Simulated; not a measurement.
# CCSD/def2-SVPD run of CH4AlNO (SMILES C1[NH][AlH][O]1)

Aim: the energy change on altering one bond length of CH4AlNO at CCSD/def2-SVPD, from 2 runs. 

Program for the calculation: unnamed code.

93 further runs of the same task are left out: 93 set aside as unsound or not needed.

### Step 1. The structure to begin with

The species is CH4AlNO (8 atoms), meant as a singlet with charge 0. As SMILES, `C1[NH][AlH][O]1`. The shape is that of a PBE0-D4/def2-TZVP optimisation.

Bond lengths: C1–N2 1.466 Å, N2–Al3 1.758 Å, C1–O4 1.423 Å, Al3–O4 1.732 Å, C1–H5 1.099 Å, C1–H6 1.099 Å, N2–H7 1.002 Å, Al3–H8 1.569 Å. Some angles: C1–N2–Al3 87.4°, N2–C1–O4 102.5°, N2–Al3–O4 80.4°, C1–O4–Al3 89.8°, C1–N2–H7 120.2°, Al3–N2–H7 152.4°, N2–C1–H5 112.7°, N2–C1–H6 112.7°, O4–C1–H5 109.9°, O4–C1–H6 109.9°.

### Step 2. The energy at CCSD/def2-SVPD

File molecule.yaml:

```yaml
crystal:
  periodic: [false, false, false]
  atoms:
    - {symbol: C, position_ang: [-0.254000, 0.762000, -0.440000]}
    - {symbol: "N", position_ang: [0.576900, 0.253100, 0.654700]}
    - {symbol: Al, position_ang: [0.036100, -1.359500, 0.209100]}
    - {symbol: O, position_ang: [-0.820500, -0.429100, -0.975000]}
    - {symbol: H, position_ang: [0.332400, 1.276900, -1.213500]}
    - {symbol: H, position_ang: [-1.052500, 1.431000, -0.090700]}
    - {symbol: H, position_ang: [1.107700, 0.887000, 1.221500]}
    - {symbol: H, position_ang: [0.166000, -2.878600, 0.578000]}
basis:
  gaussian: {orbitals: def2-SVPD}
scf: {omitted_lower_state_checks: [cluster_reference, increment]}
accuracy: high
correlation: {method: ccsd, frozen_orbitals: {Al: 5, C: 1, H: 0, "N": 1, O: 1}}
```

Run with:

```sh
$ dft run molecule.yaml --threads 1 --pin off --max-ram 3480MiB --events-out events.jsonl --progress --plain --runs-dir runs
```

Output:

```text
Warning: RAYON_NUM_THREADS=1 ignored (pool sized by the plan → 1); use --threads N
Functional definition: HF
  name "HF"
  exchange = exact_x
  correlation = 0
these checks for a lower state are left out or cut short: cluster_reference, increment
2397 factors; integrals over basis functions are off by at most 3.4e-9 eV
mean field evaluation 1: about -11186.8410 eV, gradient 4.4e1 eV
mean field evaluation 2: about -11186.8473 eV, gradient 4.4e1 eV
mean field evaluation 4: about -11191.0617 eV, gradient 3.3e0 eV
mean field evaluation 8: about -11191.1032 eV, gradient 6.5e-2 eV
mean field -11191.10328225 eV, -411.2654600203 hartree, gradient 1.8e-8 eV, S^2 0.000000; 0 other end points of the search recorded, 0 dependent functions left out
8 core orbitals not correlated: weight in the atoms' cores, before any rotation towards them, 1.000 or more for the frozen orbitals, at most 0.000 for the correlated occupied ones
reference -11191.10328225 eV, -411.2654600203 hartree; 11, 11 occupied and 100, 100 virtual orbitals, 2397 factors
second order -15.66750533 eV of doubles, -0.00000000 eV of singles
cycle   1  -15.87250438 eV  change   -2.0e-1 eV  update   1.0e-1
cycle   2  -16.30762996 eV  change   -4.4e-1 eV  update   3.1e-2
cycle   3  -16.43230546 eV  change   -1.2e-1 eV  update   1.8e-2
cycle   4  -16.42527847 eV  change    7.0e-3 eV  update   5.3e-3
cycle   5  -16.42269858 eV  change    2.6e-3 eV  update   2.6e-3
cycle   6  -16.42379311 eV  change   -1.1e-3 eV  update   8.8e-4
cycle   7  -16.42342238 eV  change    3.7e-4 eV  update   3.0e-4
cycle   8  -16.42326262 eV  change    1.6e-4 eV  update   1.0e-4
cycle   9  -16.42327793 eV  change   -1.5e-5 eV  update   3.6e-5
cycle  10  -16.42328953 eV  change   -1.2e-5 eV  update   1.2e-5
cycle  11  -16.42327941 eV  change    1.0e-5 eV  update   5.7e-6
cycle  12  -16.42328573 eV  change   -6.3e-6 eV  update   2.5e-6
cycle  13  -16.42328639 eV  change   -6.7e-7 eV  update   8.8e-7
cycle  14  -16.42328726 eV  change   -8.7e-7 eV  update   4.0e-7
cycle  15  -16.42328748 eV  change   -2.2e-7 eV  update   1.3e-7
cycle  16  -16.42328746 eV  change    2.1e-8 eV  update   5.9e-8
cycle  17  -16.42328745 eV  change    1.1e-8 eV  update   3.3e-8
cycle  18  -16.42328751 eV  change   -6.8e-8 eV  update   1.1e-7
cycle  19  -16.42328758 eV  change   -6.8e-8 eV  update   2.6e-8
cycle  20  -16.42328758 eV  change    1.5e-9 eV  update   8.3e-9
cycle  21  -16.42328758 eV  change   -4.0e-9 eV  update   3.5e-9
cycle  22  -16.42328758 eV  change  -6.3e-10 eV  update   1.1e-9
Total energy: -11207.52656983 eV, -411.8690047069 hartree
Checks for a lower state left out: cluster_reference, increment
```

Run time: 29 s. Hardware: 1 thread of Arm Neoverse V2, shared host; peak memory 1.1 GiB.

### Step 3. The distorted shape at the same level

File input.yaml:

```yaml
crystal:
  periodic: [false, false, false]
  atoms:
    - symbol: C
      position_ang: [-0.357916, 1.977233, -0.735109]
    - symbol: "N"
      position_ang: [0.472984, 1.468333, 0.359591]
    - symbol: Al
      position_ang: [-0.067816, -0.144267, -0.086009]
    - symbol: O
      position_ang: [-0.924416, 0.786133, -1.270109]
    - symbol: H
      position_ang: [0.228484, 2.492133, -1.508609]
    - symbol: H
      position_ang: [-1.156416, 2.646233, -0.385809]
    - symbol: H
      position_ang: [1.003784, 2.102233, 0.926391]
    - symbol: H
      position_ang: [0.166000, -2.878600, 0.578000]
basis:
  gaussian: {orbitals: def2-SVPD}
correlation: {method: ccsd, frozen_orbitals: {Al: 5, C: 1, H: 0, "N": 1, O: 1}}
accuracy: high
scf: {omitted_lower_state_checks: [cluster_reference, increment]}
```

Run with:

```sh
$ dft run input.yaml --threads 1 --pin off --max-ram 3480MiB --events-out events.jsonl --progress --plain --runs-dir runs
```

Output:

```text
Warning: RAYON_NUM_THREADS=1 ignored (pool sized by the plan → 1); use --threads N
Functional definition: HF
  name "HF"
  exchange = exact_x
  correlation = 0
these checks for a lower state are left out or cut short: cluster_reference, increment
2408 factors; integrals over basis functions are off by at most 3.5e-9 eV
mean field evaluation 1: about -11183.2733 eV, gradient 4.3e1 eV
mean field evaluation 2: about -11183.3472 eV, gradient 4.3e1 eV
mean field evaluation 4: about -11187.4813 eV, gradient 3.6e0 eV
mean field evaluation 8: about -11187.5462 eV, gradient 9.3e-2 eV
mean field evaluation 16: about -11187.5463 eV, gradient 1.5e-8 eV
mean field -11187.54628747 eV, -411.1347428733 hartree, gradient 1.5e-8 eV, S^2 0.000000; 2 other end points of the search recorded, 0 dependent functions left out; unrestricted orbitals would lower it
8 core orbitals not correlated: weight in the atoms' cores, before any rotation towards them, 1.000 or more for the frozen orbitals, at most 0.000 for the correlated occupied ones
reference -11187.54628747 eV, -411.1347428733 hartree; 11, 11 occupied and 100, 100 virtual orbitals, 2408 factors
second order -15.97875193 eV of doubles, -0.00000000 eV of singles
cycle   1  -16.23722253 eV  change   -2.6e-1 eV  update   1.3e-1
cycle   2  -16.82737773 eV  change   -5.9e-1 eV  update   5.9e-2
cycle   3  -17.08568567 eV  change   -2.6e-1 eV  update   3.7e-2
cycle   4  -17.06144152 eV  change    2.4e-2 eV  update   1.2e-2
cycle   5  -17.05248008 eV  change    9.0e-3 eV  update   5.1e-3
cycle   6  -17.05696028 eV  change   -4.5e-3 eV  update   2.1e-3
cycle   7  -17.05676260 eV  change    2.0e-4 eV  update   6.9e-4
cycle   8  -17.05635258 eV  change    4.1e-4 eV  update   2.4e-4
cycle   9  -17.05647491 eV  change   -1.2e-4 eV  update   1.1e-4
cycle  10  -17.05655288 eV  change   -7.8e-5 eV  update   4.0e-5
cycle  11  -17.05652843 eV  change    2.4e-5 eV  update   1.8e-5
cycle  12  -17.05654822 eV  change   -2.0e-5 eV  update   6.6e-6
cycle  13  -17.05654543 eV  change    2.8e-6 eV  update   2.4e-6
cycle  14  -17.05654627 eV  change   -8.4e-7 eV  update   1.2e-6
cycle  15  -17.05654666 eV  change   -3.9e-7 eV  update   4.6e-7
cycle  16  -17.05654692 eV  change   -2.6e-7 eV  update   1.6e-7
cycle  17  -17.05654696 eV  change   -4.4e-8 eV  update   7.7e-8
cycle  18  -17.05654689 eV  change    7.3e-8 eV  update   4.5e-8
cycle  19  -17.05654887 eV  change   -2.0e-6 eV  update   7.0e-7
cycle  20  -17.05654962 eV  change   -7.5e-7 eV  update   3.4e-7
cycle  21  -17.05655027 eV  change   -6.5e-7 eV  update   1.9e-7
cycle  22  -17.05655048 eV  change   -2.0e-7 eV  update   6.8e-8
cycle  23  -17.05655058 eV  change   -1.1e-7 eV  update   2.8e-8
cycle  24  -17.05655060 eV  change   -1.8e-8 eV  update   9.4e-9
cycle  25  -17.05655059 eV  change    9.8e-9 eV  update   3.8e-9
cycle  26  -17.05655059 eV  change   3.1e-10 eV  update   1.5e-9
Total energy: -11204.60283806 eV, -411.7615595462 hartree
Checks for a lower state left out: cluster_reference, increment
```

Wall time 35 s (1 thread of Arm Neoverse V2, shared host); peak memory 1.1 GiB.

### Step 4. Outcome

Level: CCSD/def2-SVPD, 8 core orbitals frozen.

| quantity | value |
| --- | --- |
| first shape: total energy | -411.86900 Eh |
| first shape: correlation energy (8 core orbitals frozen) | -603.5 mEh |
| first shape: T1 diagnostic | 0.016 |
| distorted shape: total energy | -411.76156 Eh |
| distorted shape: correlation energy (8 core orbitals frozen) | -626.8 mEh |
| distorted shape: T1 diagnostic | 0.023 |
| energy change with the Al3–H8 bond stretched from 1.569 to 2.824 Å | 2.924 eV |

**Reading.** With the Al3–H8 bond stretched from 1.569 to 2.824 Å the energy rises by 2.92 eV (282 kJ/mol). The first shape isn't relaxed at this level, so the change isn't measured from a minimum. The T1 diagnostic (distorted shape) of 0.023 is above the customary mark for such species, so a single reference may not serve. The restricted solution (distorted shape) is unstable to spin breaking: an unrestricted one lies lower.
